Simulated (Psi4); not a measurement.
**BHBr (SMILES [BH]Br): UPBE0/6-31G(d) (spherical functions, sweep point 6)**

Aim: the vertical electron affinity of BHBr at UPBE0/6-31G* (spherical functions, sweep point 6), from 2 runs. 

The calculation is run with Psi4 1.11.

4 further runs of the same task are left out: 4 set aside as unsound or not needed.

## Step 1: Starting point

BHBr: 3 atoms, total charge 0, spin state doublet. SMILES: `[BH]Br`. The shape is that of a PBE0-D4/def2-TZVP optimisation.

Bond lengths: B1–Br2 1.868 Å, B1–H3 1.193 Å. Angles: Br2–B1–H3 123.6°.

## Step 2: The energy at UPBE0/6-31G(d) (spherical functions, sweep point 6)

input.dat

```
memory 1.6 GB

molecule mol {
  0 2
  B     -0.094500    -0.523000    -0.115700
  Br     1.181000     0.563200     0.709800
  H     -1.097400    -0.105000    -0.607300
  units angstrom
  symmetry c1
}

set {
  basis 6-31G*
  reference uks
  puream true
  scf_type pk
  dft_radial_points 99
  dft_spherical_points 590
  maxiter 150
}

energy_value = energy("pbe0")
print_variables()
```

Run with:

```bash
$ psi4 input.dat output.dat -n 1
```

output.dat:

```text
[...]
  Running in c1 symmetry.
[...]
  Nuclear repulsion =   58.623728353523035
[...]
  Multiplicity = 2
[...]
  Nalpha       = 21
  Nbeta        = 20
[...]
    Number of basis functions: 48
[...]
   @UKS iter   1: -2598.63647772597278   -1.45205e+00   2.92249e-02 ADIIS/DIIS
[...]
   @UKS iter   9: -2598.89873002050945   -6.04359e-09   4.13615e-07 DIIS
[...]
   @S^2 Observed:                7.524892692E-01
[...]
    Orbital Energies [Eh]
    ---------------------
    Alpha Occupied:
       1A   -483.239959     2A    -62.687738     3A    -56.463252
       4A    -56.461847     5A    -56.461170     6A     -8.811719
       7A     -6.863490     8A     -6.619075     9A     -6.613480
      10A     -6.610903    11A     -2.685387    12A     -2.683910
      13A     -2.681826    14A     -2.677318    15A     -2.677124
      16A     -0.830317    17A     -0.521595    18A     -0.412319
      19A     -0.349744    20A     -0.348217    21A     -0.222183
    Alpha Virtual:
      22A     -0.074958    23A      0.069330    24A      0.172924
      25A      0.244411    26A      0.318646    27A      0.329594
[...]
  @UKS Final Energy: -2598.89873002050945
   => Energetics <=
    Nuclear Repulsion Energy =             58.6237283535230347
    One-Electron Energy =               -3731.2252429451300486
    Two-Electron Energy =                1145.6343068567603041
    DFT Exchange-Correlation Energy =     -71.9315222856623819
    Empirical Dispersion Energy =           0.0000000000000000
    VV10 Nonlocal Energy =                  0.0000000000000000
    Total Energy =                      -2598.8987300205094471
[...]
 Multipole Moments:
 ------------------------------------------------------------------------------------
     Multipole            Electronic (a.u.)      Nuclear  (a.u.)        Total (a.u.)
 ------------------------------------------------------------------------------------
 L = 1.  Multiply by 2.5417464519 to convert [e a0] to [Debye]
 Dipole X            :          2.6677246           -2.8160972           -0.1483726
 Dipole Y            :          0.8691530           -0.7678435            0.1013095
 Dipole Z            :          0.0000000           -0.0000000            0.0000000
 Magnitude           :                                                    0.1796609
[...]
```

It took 5.7 s on 1 thread of Intel Xeon Platinum 8488C (Sapphire Rapids), shared host; peak memory 0.4 GiB.

## Step 3: The singlet anion at the same level

job.in

```
memory 1600 mb

molecule mol {
  -1 1
  B     -0.094500    -0.523000    -0.115700
  Br     1.181000     0.563200     0.709800
  H     -1.097400    -0.105000    -0.607300
  units angstrom
  symmetry c1
}

set {
  basis                6-31G*
  puream               true
  scf_type             pk
  dft_radial_points    99
  dft_spherical_points 590
}

energy("pbe0")
```

Run with:

```bash
$ psi4 -i job.in -o job.out -n 1
```

job.out:

```text
[...]
  Running in c1 symmetry.
[...]
  Nuclear repulsion =   58.623728353523035
[...]
  Multiplicity = 1
[...]
  Nalpha       = 21
  Nbeta        = 21
[...]
    Number of basis functions: 48
[...]
   @RKS iter   1: -2598.52062465067684   -1.33620e+00   3.00000e-02 DIIS/ADIIS
[...]
   @RKS iter   8: -2598.86794338186110   -1.10144e-08   6.10959e-07 DIIS
[...]
    Orbital Energies [Eh]
    ---------------------
    Doubly Occupied:
       1A   -482.996127     2A    -62.443861     3A    -56.218920
       4A    -56.218336     5A    -56.217312     6A     -8.567801
       7A     -6.524869     8A     -6.373962     9A     -6.370629
      10A     -6.367172    11A     -2.440737    12A     -2.439821
      13A     -2.437146    14A     -2.434410    15A     -2.434033
      16A     -0.583883    17A     -0.250112    18A     -0.146687
      19A     -0.116801    20A     -0.100340    21A      0.121334
[...]
  @RKS Final Energy: -2598.86794338186110
   => Energetics <=
    Nuclear Repulsion Energy =             58.6237283535230347
    One-Electron Energy =               -3741.4408734293492671
    Two-Electron Energy =                1156.0917599994897955
    DFT Exchange-Correlation Energy =     -72.1425583055247586
    Empirical Dispersion Energy =           0.0000000000000000
    VV10 Nonlocal Energy =                  0.0000000000000000
    Total Energy =                      -2598.8679433818610960
[...]
 Multipole Moments:
 ------------------------------------------------------------------------------------
     Multipole            Electronic (a.u.)      Nuclear  (a.u.)        Total (a.u.)
 ------------------------------------------------------------------------------------
 L = 1.  Multiply by 2.5417464519 to convert [e a0] to [Debye]
 Dipole X            :          4.2868177           -2.8160972            1.4707205
 Dipole Y            :          2.5897642           -0.7678435            1.8219207
 Dipole Z            :          0.0000000           -0.0000000            0.0000000
 Magnitude           :                                                    2.3414555
[...]
```

Wall time 4.5 s (1 thread of Intel Xeon Platinum 8488C (Sapphire Rapids), shared host); peak memory 0.39 GiB.

## Step 4: What came out

Level: UPBE0/6-31G* (spherical functions, sweep point 6).

| quantity | value |
| --- | --- |
| doublet BHBr: total energy | -2598.89873 Eh |
| doublet BHBr: dipole moment | 0.46 D |
| doublet BHBr: HOMO energy (highest over α and β) | -6.05 eV |
| doublet BHBr: LUMO energy (lowest over α and β) | -2.04 eV |
| doublet BHBr: ⟨S²⟩ | 0.752 |
| singlet anion: total energy | -2598.86794 Eh |
| singlet anion: HOMO energy | 3.30 eV |
| singlet anion: LUMO energy | 5.69 eV |
| singlet anion: HOMO–LUMO gap (to an unbound level, set by the basis) | 2.39 eV |
| vertical electron affinity (to the singlet anion) | -0.838 eV |

**Reading.** The anion lies 0.84 eV (19.3 kcal/mol) above the neutral: the electron isn't bound at this level, and such a value depends on the basis. Without diffuse functions anions come out too high. The HOMO (singlet anion) lies at positive energy, 3.30 eV; only total energies tell whether the electron is bound.
